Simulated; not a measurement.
# BBrClH4N: reaction (ligand exchange)

Wanted: the energy profile along the reaction (ligand exchange), from relaxed end points and a band of images. Meant to form: B1–Br7, H8–Cl2; to break: B1–Cl2, H8–Br7. The start is a guess near the saddle point, from which both ends are pulled out.

Method: RKS PBE0/def2-SVP.

**1. The starting structure**

Bond lengths: B1–Cl2 2.210 Å, B1–N3 1.550 Å, N3–H4 1.060 Å, N3–H5 1.060 Å, B1–H6 1.190 Å, B1–Br7 2.340 Å, Cl2–H8 1.335 Å, Br7–H8 1.477 Å. Angles: B1–Cl2–H8 76.2°, Cl2–B1–N3 120.0°, Cl2–B1–H6 120.0°, Cl2–B1–Br7 71.6°, N3–B1–H6 120.0°, N3–B1–Br7 96.8°, H6–B1–Br7 101.3°, B1–N3–H4 120.0°, B1–N3–H5 120.0°, H4–N3–H5 120.0°, B1–Br7–H8 69.7°, Cl2–H8–Br7 142.6°.

Structure file:

```xyz
8

B     0.0000    0.0000    0.0000
Cl    0.0000    0.0000    2.2100
N     1.3423    0.0000   -0.7750
H     1.8089   -0.9179   -1.0268
H     1.7937    0.9179   -1.0532
H    -1.0305    0.0000   -0.5950
Br    0.1049    2.2181    0.7379
H     0.0612    1.2949    1.8904
```

**2. Pulling towards end A**

Springs on the bonds that form and break draw the guess towards this end; the thresholds are loose.

input.yaml

```yaml
crystal:
  periodic: [false, false, false]
  atoms:
    - { symbol: B, position_ang: [0.0, 0.0, 0.0] }
    - { symbol: Cl, position_ang: [0.0, 0.0, 2.21] }
    - { symbol: "N", position_ang: [1.3423, 0.0, -0.775] }
    - { symbol: H, position_ang: [1.8089, -0.9179, -1.0268] }
    - { symbol: H, position_ang: [1.7937, 0.9179, -1.0532] }
    - { symbol: H, position_ang: [-1.0305, 0.0, -0.595] }
    - { symbol: Br, position_ang: [0.1049, 2.2181, 0.7379] }
    - { symbol: H, position_ang: [0.0612, 1.2949, 1.8904] }
basis:
  gaussian: { orbitals: def2-SVP }
hamiltonian:
  xc: pbe0
relax:
  f_tol: 0.15
  max_steps: 25
  restrain:
    - { distance: [0, 6], at: 3.24, k: 30.0 }
    - { distance: [7, 1], at: 2.57, k: 30.0 }
    - { distance: [0, 1], at: 1.86, k: 30.0 }
    - { distance: [7, 6], at: 1.55, k: 30.0 }
```

Command:

```
dft run input.yaml --threads 2 --pin off --max-ram 3072MiB --backend cpu --events-out ev --progress --plain --runs-dir out
```

Standard output:

```text
Warning: RAYON_NUM_THREADS=2 ignored (pool sized by the plan → 2); use --threads N
The last accepted step is kept in <dir> (removed where the run ends without a failure and the disk answers)
Engine: dft, aarch64-unknown-linux-gnu
Functional definition: PBE0
  parameter a = 0.25
  parameter kappa = 0.804
  parameter beta = 0.06672455060314922
  exchange = (1 - a)*pbe_x(kappa = kappa, mu = beta*pi^2/3) + a*exact_x
  correlation = pbe_c(beta = beta)
1052 factors; integrals over basis functions are off by at most 3.6e-4 eV
mean field evaluation 1: about -84765.8988 eV, gradient 4.5e1 eV
mean field evaluation 2: about -84754.7408 eV, gradient 7.8e1 eV
mean field evaluation 4: about -84770.1216 eV, gradient 3.3e0 eV
mean field evaluation 8: about -84770.1858 eV, gradient 4.4e-2 eV
mean field evaluation 16: about -84770.1858 eV, gradient 1.5e-5 eV
mean field -84770.18581193 eV, -3115.2468692928 hartree, gradient 1.5e-5 eV, S^2 0.000000; 0 other end points of the search recorded, 0 dependent functions left out
the calculation of the forces begins
reference -84770.18583496 eV, -3115.2468701391 hartree; 34, 34 occupied and 64, 64 virtual orbitals, 1052 factors
relax step   1: F+E_penalty+E_count = -84770.18581193 eV  Δ(F+E_penalty+E_count) = +0.000e0 eV  max|allowed force component| = 6.426e0 eV/Å  E_restraint = 36.93990508 eV  max|allowed force component, restraints' pulls added| = 4.235e1 eV/Å  Δτ_max = 0.0000 Å  (28 SCF iters, accepted)
  distance B 0 - Br 6 = 2.3400 Å
  distance H 7 - Cl 1 = 1.3352 Å
  distance B 0 - Cl 1 = 2.2100 Å
  distance H 7 - Br 6 = 1.4773 Å
these checks for a lower state are left out or cut short: starts, cluster_reference, orbital_swaps, neighbouring_geometries, increment
1052 factors; integrals over basis functions are off by at most 5.6e-4 eV
mean field -84771.22299782 eV, -3115.2849851712 hartree, gradient 6.3e-6 eV, S^2 0.000000; 0 other end points of the search recorded, 0 dependent functions left out
the calculation of the forces begins
reference -84771.22302097 eV, -3115.2849860218 hartree; 34, 34 occupied and 64, 64 virtual orbitals, 1052 factors
relax step   2: F+E_penalty+E_count = -84771.22299782 eV  Δ(F+E_penalty+E_count) = -1.037e0 eV  max|allowed force component| = 3.088e0 eV/Å  E_restraint = 19.61810996 eV  max|allowed force component, restraints' pulls added| = 2.887e1 eV/Å  Δτ_max = 0.1937 Å  (35 SCF iters, accepted)
  distance B 0 - Br 6 = 2.6356 Å
  distance H 7 - Cl 1 = 1.6477 Å
  distance B 0 - Cl 1 = 2.1590 Å
  distance H 7 - Br 6 = 1.5003 Å
these checks for a lower state are left out or cut short: starts, cluster_reference, orbital_swaps, neighbouring_geometries, increment
1052 factors; integrals over basis functions are off by at most 8.7e-4 eV
mean field evaluation 32: about -84771.6173 eV, gradient 3.2e-5 eV
mean field -84771.61726477 eV, -3115.2994742144 hartree, gradient 3.2e-5 eV, S^2 0.000000; 0 other end points of the search recorded, 0 dependent functions left out
the calculation of the forces begins
reference -84771.61728817 eV, -3115.2994750742 hartree; 34, 34 occupied and 64, 64 virtual orbitals, 1052 factors
relax step   3: F+E_penalty+E_count = -84771.61726477 eV  Δ(F+E_penalty+E_count) = -3.943e-1 eV  max|allowed force component| = 2.560e0 eV/Å  E_restraint = 8.06132597 eV  max|allowed force component, restraints' pulls added| = 1.784e1 eV/Å  Δτ_max = 0.1949 Å  (31 SCF iters, accepted)
  distance B 0 - Br 6 = 2.8600 Å
  distance H 7 - Cl 1 = 1.9861 Å
  distance B 0 - Cl 1 = 2.0721 Å
  distance H 7 - Br 6 = 1.4658 Å
these checks for a lower state are left out or cut short: starts, cluster_reference, orbital_swaps, neighbouring_geometries, increment
1052 factors; integrals over basis functions are off by at most 1.1e-3 eV
mean field -84772.00011637 eV, -3115.3135437513 hartree, gradient 1.8e-5 eV, S^2 0.000000; 0 other end points of the search recorded, 0 dependent functions left out
the calculation of the forces begins
reference -84772.00014017 eV, -3115.3135446259 hartree; 34, 34 occupied and 64, 64 virtual orbitals, 1052 factors
relax step   4: F+E_penalty+E_count = -84772.00011637 eV  Δ(F+E_penalty+E_count) = -3.829e-1 eV  max|allowed force component| = 2.557e0 eV/Å  E_restraint = 1.95740614 eV  max|allowed force component, restraints' pulls added| = 8.156e0 eV/Å  Δτ_max = 0.1924 Å  (31 SCF iters, accepted)
  distance B 0 - Br 6 = 3.0467 Å
  distance H 7 - Cl 1 = 2.2993 Å
  distance B 0 - Cl 1 = 1.9663 Å
  distance H 7 - Br 6 = 1.4576 Å
these checks for a lower state are left out or cut short: starts, cluster_reference, orbital_swaps, neighbouring_geometries, increment
1052 factors; integrals over basis functions are off by at most 1.1e-3 eV
mean field -84772.53346272 eV, -3115.3331438680 hartree, gradient 1.8e-5 eV, S^2 0.000000; 0 other end points of the search recorded, 0 dependent functions left out
the calculation of the forces begins
reference -84772.53348682 eV, -3115.3331447536 hartree; 34, 34 occupied and 64, 64 virtual orbitals, 1052 factors
relax step   5: F+E_penalty+E_count = -84772.53346272 eV  Δ(F+E_penalty+E_count) = -5.333e-1 eV  max|allowed force component| = 1.704e0 eV/Å  E_restraint = 0.10297142 eV  max|allowed force component, restraints' pulls added| = 2.063e0 eV/Å  Δτ_max = 0.1906 Å  (30 SCF iters, accepted)
  distance B 0 - Br 6 = 3.1895 Å
  distance H 7 - Cl 1 = 2.5482 Å
  distance B 0 - Cl 1 = 1.8603 Å
  distance H 7 - Br 6 = 1.4880 Å
these checks for a lower state are left out or cut short: starts, cluster_reference, orbital_swaps, neighbouring_geometries, increment
1052 factors; integrals over basis functions are off by at most 8.3e-4 eV
mean field -84772.92485990 eV, -3115.3475274489 hartree, gradient 1.8e-5 eV, S^2 0.000000; 0 other end points of the search recorded, 0 dependent functions left out
the calculation of the forces begins
reference -84772.92488378 eV, -3115.3475283267 hartree; 34, 34 occupied and 64, 64 virtual orbitals, 1052 factors
relax step   6: F+E_penalty+E_count = -84772.92485990 eV  Δ(F+E_penalty+E_count) = -3.914e-1 eV  max|allowed force component| = 1.306e0 eV/Å  E_restraint = 0.02403264 eV  max|allowed force component, restraints' pulls added| = 8.832e-1 eV/Å  Δτ_max = 0.1949 Å  (29 SCF iters, accepted)
  distance B 0 - Br 6 = 3.2426 Å
  distance H 7 - Cl 1 = 2.5813 Å
  distance B 0 - Cl 1 = 1.8429 Å
  distance H 7 - Br 6 = 1.5157 Å
these checks for a lower state are left out or cut short: starts, cluster_reference, orbital_swaps, neighbouring_geometries, increment
1052 factors; integrals over basis functions are off by at most 7.4e-4 eV
mean field -84773.22620370 eV, -3115.3586016296 hartree, gradient 1.2e-5 eV, S^2 0.000000; 0 other end points of the search recorded, 0 dependent functions left out
the calculation of the forces begins
reference -84773.22622719 eV, -3115.3586024928 hartree; 34, 34 occupied and 64, 64 virtual orbitals, 1052 factors
relax step   7: F+E_penalty+E_count = -84773.22620370 eV  Δ(F+E_penalty+E_count) = -3.013e-1 eV  max|allowed force component| = 1.485e0 eV/Å  E_restraint = 0.02194068 eV  max|allowed force component, restraints' pulls added| = 1.485e0 eV/Å  Δτ_max = 0.1979 Å  (28 SCF iters, accepted)
  distance B 0 - Br 6 = 3.2557 Å
  distance H 7 - Cl 1 = 2.5811 Å
  distance B 0 - Cl 1 = 1.8427 Å
  distance H 7 - Br 6 = 1.5218 Å
these checks for a lower state are left out or cut short: starts, cluster_reference, orbital_swaps, neighbouring_geometries, increment
1052 factors; integrals over basis functions are off by at most 6.1e-4 eV
mean field evaluation 64: about -84773.5253 eV, gradient 1.2e-3 eV
mean field -84773.52532276 eV, -3115.3695940520 hartree, gradient 1.4e-5 eV, S^2 0.000000; 0 other end points of the search recorded, 0 dependent functions left out
the calculation of the forces begins
reference -84773.52534646 eV, -3115.3695949231 hartree; 34, 34 occupied and 64, 64 virtual orbitals, 1052 factors
relax step   8: F+E_penalty+E_count = -84773.52532276 eV  Δ(F+E_penalty+E_count) = -2.991e-1 eV  max|allowed force component| = 1.499e0 eV/Å  E_restraint = 0.02202602 eV  max|allowed force component, restraints' pulls added| = 1.444e0 eV/Å  Δτ_max = 0.2000 Å  (29 SCF iters, accepted)
  distance B 0 - Br 6 = 3.2611 Å
  distance H 7 - Cl 1 = 2.5852 Å
  distance B 0 - Cl 1 = 1.8447 Å
  distance H 7 - Br 6 = 1.5263 Å
these checks for a lower state are left out or cut short: starts, cluster_reference, orbital_swaps, neighbouring_geometries, increment
1052 factors; integrals over basis functions are off by at most 5.8e-4 eV
mean field -84773.73373790 eV, -3115.3772531672 hartree, gradient 9.3e-6 eV, S^2 0.000000; 0 other end points of the search recorded, 0 dependent functions left out
the calculation of the forces begins
reference -84773.73376188 eV, -3115.3772540485 hartree; 34, 34 occupied and 64, 64 virtual orbitals, 1052 factors
relax step   9: F+E_penalty+E_count = -84773.73373790 eV  Δ(F+E_penalty+E_count) = -2.084e-1 eV  max|allowed force component| = 1.243e0 eV/Å  E_restraint = 0.04068420 eV  max|allowed force component, restraints' pulls added| = 8.017e-1 eV/Å  Δτ_max = 0.1951 Å  (29 SCF iters, accepted)
  distance B 0 - Br 6 = 3.2510 Å
  distance H 7 - Cl 1 = 2.5822 Å
  distance B 0 - Cl 1 = 1.8436 Å
  distance H 7 - Br 6 = 1.5034 Å
these checks for a lower state are left out or cut short: starts, cluster_reference, orbital_swaps, neighbouring_geometries, increment
1052 factors; integrals over basis functions are off by at most 6.1e-4 eV
mean field -84773.82869729 eV, -3115.3807428604 hartree, gradient 2.1e-5 eV, S^2 0.000000; 0 other end points of the search recorded, 0 dependent functions left out
the calculation of the forces begins
reference -84773.82872123 eV, -3115.3807437404 hartree; 34, 34 occupied and 64, 64 virtual orbitals, 1052 factors
relax step  10: F+E_penalty+E_count = -84773.82869729 eV  Δ(F+E_penalty+E_count) = -9.496e-2 eV  max|allowed force component| = 1.189e0 eV/Å  E_restraint = 0.05063797 eV  max|allowed force component, restraints' pulls added| = 4.763e-1 eV/Å  Δτ_max = 0.2000 Å  (27 SCF iters, accepted)
  distance B 0 - Br 6 = 3.2481 Å
  distance H 7 - Cl 1 = 2.5696 Å
  distance B 0 - Cl 1 = 1.8319 Å
  distance H 7 - Br 6 = 1.4998 Å
these checks for a lower state are left out or cut short: starts, cluster_reference, orbital_swaps, neighbouring_geometries, increment
1052 factors; integrals over basis functions are off by at most 6.4e-4 eV
mean field -84773.84582779 eV, -3115.3813723949 hartree, gradient 8.8e-6 eV, S^2 0.000000; 0 other end points of the search recorded, 0 dependent functions left out
the calculation of the forces begins
reference -84773.84585179 eV, -3115.3813732767 hartree; 34, 34 occupied and 64, 64 virtual orbitals, 1052 factors
relax step  11: F+E_penalty+E_count = -84773.84582779 eV  Δ(F+E_penalty+E_count) = -1.713e-2 eV  max|allowed force component| = 1.135e0 eV/Å  E_restraint = 0.04976012 eV  max|allowed force component, restraints' pulls added| = 9.719e-2 eV/Å  Δτ_max = 0.0791 Å  (29 SCF iters, accepted)
  distance B 0 - Br 6 = 3.2464 Å
  distance H 7 - Cl 1 = 2.5677 Å
  distance B 0 - Cl 1 = 1.8348 Å
  distance H 7 - Br 6 = 1.4987 Å
1052 factors; integrals over basis functions are off by at most 6.4e-4 eV
mean field evaluation 96: about -84773.8083 eV, gradient 5.3e-1 eV
mean field -84773.84582779 eV, -3115.3813723949 hartree, gradient 8.8e-6 eV, S^2 0.000000; 1 other end points of the search recorded, 0 dependent functions left out
the calculation of the forces begins
reference -84773.84585179 eV, -3115.3813732767 hartree; 34, 34 occupied and 64, 64 virtual orbitals, 1052 factors
Total energy: -84773.84585179 eV, -3115.3813732767 hartree
Atom 0 at     0.067254    -0.139107    -0.041347 Å, force    -0.108273    -0.563536     0.659816 eV/Å
Atom 1 at     0.026706    -0.828428     1.658514 Å, force     0.034928     0.395623    -0.701649 eV/Å
Atom 2 at     1.264551    -0.138964    -0.723533 Å, force     0.072814    -0.057319    -0.031111 eV/Å
Atom 3 at     2.135323    -0.467493    -0.326147 Å, force     0.006606     0.020019     0.011668 eV/Å
Atom 4 at     1.338921     0.234235    -1.659925 Å, force     0.024301     0.013953    -0.034428 eV/Å
Atom 5 at    -0.968714     0.216307    -0.528095 Å, force    -0.024955     0.043514     0.008699 eV/Å
Atom 6 at     0.180634     2.914168     1.055949 Å, force    -0.152828    -0.987705     1.015767 eV/Å
Atom 7 at     0.035825     1.722281     1.952885 Å, force     0.147406     1.135452    -0.928763 eV/Å
Dipole moment:     0.380113    -0.099749    -0.368881 e Å
```

Wall time 30 s (2 threads of Arm Neoverse V2, shared host); peak memory 0.22 GiB.

Relaxation path:

```tsv
step	energy from step 1 (eV)	largest force component (eV/Å)
1	0.0000	6.4258
2	-1.0372	3.0885
3	-1.4315	2.5599
4	-1.8143	2.5569
5	-2.3477	1.7037
6	-2.7390	1.3055
7	-3.0404	1.4846
8	-3.3395	1.4989
9	-3.5479	1.2429
10	-3.6429	1.1888
11	-3.6600	1.1355
```

Step 1 is the start. Energies and forces in the table leave out the springs, which the log lists apart; the run stops on the force with the springs' pull added.

After: Bond lengths: B1–Cl2 1.835 Å, B1–N3 1.378 Å, N3–H4 1.012 Å, N3–H5 1.011 Å, B1–H6 1.199 Å, Br7–H8 1.499 Å. Angles: Cl2–B1–N3 118.5°, Cl2–B1–H6 117.9°, N3–B1–H6 123.4°, B1–N3–H4 123.6°, B1–N3–H5 121.5°, H4–N3–H5 114.9°.

Pairs that crossed the distance rule for bonds on the way: moved apart B1–Br7, Cl2–H8.

**3. End point A**

It starts where the restrained run ended.

input.yaml

```yaml
crystal:
  periodic: [false, false, false]
  atoms:
    - { symbol: B, position_ang: [0.067254, -0.139107, -0.041347] }
    - { symbol: Cl, position_ang: [0.026706, -0.828428, 1.658514] }
    - { symbol: "N", position_ang: [1.264551, -0.138964, -0.723533] }
    - { symbol: H, position_ang: [2.135323, -0.467493, -0.326147] }
    - { symbol: H, position_ang: [1.338921, 0.234235, -1.659925] }
    - { symbol: H, position_ang: [-0.968714, 0.216307, -0.528095] }
    - { symbol: Br, position_ang: [0.180634, 2.914168, 1.055949] }
    - { symbol: H, position_ang: [0.035825, 1.722281, 1.952885] }
basis:
  gaussian: { orbitals: def2-SVP }
hamiltonian:
  xc: pbe0
relax:
  f_tol: 0.03
  max_steps: 50
```

Command:

```
dft run input.yaml --threads 2 --pin off --max-ram 3072MiB --backend cpu --events-out ev --progress --plain --runs-dir out
```

Standard output (excerpt; [...] marks lines left out):

```text
Warning: RAYON_NUM_THREADS=2 ignored (pool sized by the plan → 2); use --threads N
[...]
[... 1 set-up line as earlier in the session ...]
[...]
1044 factors; integrals over basis functions are off by at most 3.4e-4 eV
[...]
mean field -84773.84585093 eV, -3115.3813732450 hartree, gradient 5.1e-5 eV, S^2 0.000000; 0 other end points of the search recorded, 0 dependent functions left out
[...]
Atom 3 at     2.173565    -0.833344    -0.535493 Å, force    -0.018423     0.007559    -0.002709 eV/Å
Atom 4 at     1.328604    -0.339140    -1.930171 Å, force    -0.002461    -0.001600     0.014274 eV/Å
Atom 5 at    -0.799911     0.297741    -0.651237 Å, force     0.010794    -0.009243     0.008335 eV/Å
Atom 6 at    -0.254344     3.410046     1.971484 Å, force    -0.001069    -0.020676     0.000566 eV/Å
Atom 7 at    -0.151056     1.982777     2.020378 Å, force     0.000253     0.020741     0.001162 eV/Å
Dipole moment:     0.397391    -0.441888    -0.547150 e Å
```

Run time: 45 s. Hardware: 2 threads of Arm Neoverse V2, shared host; peak memory 0.21 GiB.

Step by step:

```tsv
step	energy from step 1 (eV)	largest force component (eV/Å)
1	0.0000	1.1355
2	-0.0928	0.7877
3	-0.1206	0.4577
4	-0.1342	0.2276
5	-0.1457	0.3975
6x	-0.1402	0.5295
7	-0.1559	0.1373
8	-0.1585	0.0705
9	-0.1593	0.1473
10	-0.1605	0.0653
11	-0.1609	0.0308
12	-0.1610	0.0245
13	-0.1612	0.0265
14x	-0.1611	0.1045
15	-0.1614	0.0357
16	-0.1615	0.0759
17	-0.1616	0.0610
18	-0.1618	0.0278
19	-0.1621	0.0207
```

Step 1 is the start. 2 steps were tried and not accepted (marked x).

After: Bond lengths: B1–Cl2 1.786 Å, B1–N3 1.383 Å, N3–H4 1.013 Å, N3–H5 1.012 Å, B1–H6 1.203 Å, Br7–H8 1.432 Å. Angles: Cl2–B1–N3 119.2°, Cl2–B1–H6 118.6°, N3–B1–H6 122.2°, B1–N3–H4 123.4°, B1–N3–H5 122.0°, H4–N3–H5 114.6°.

(Continued in part 2 of 4.)
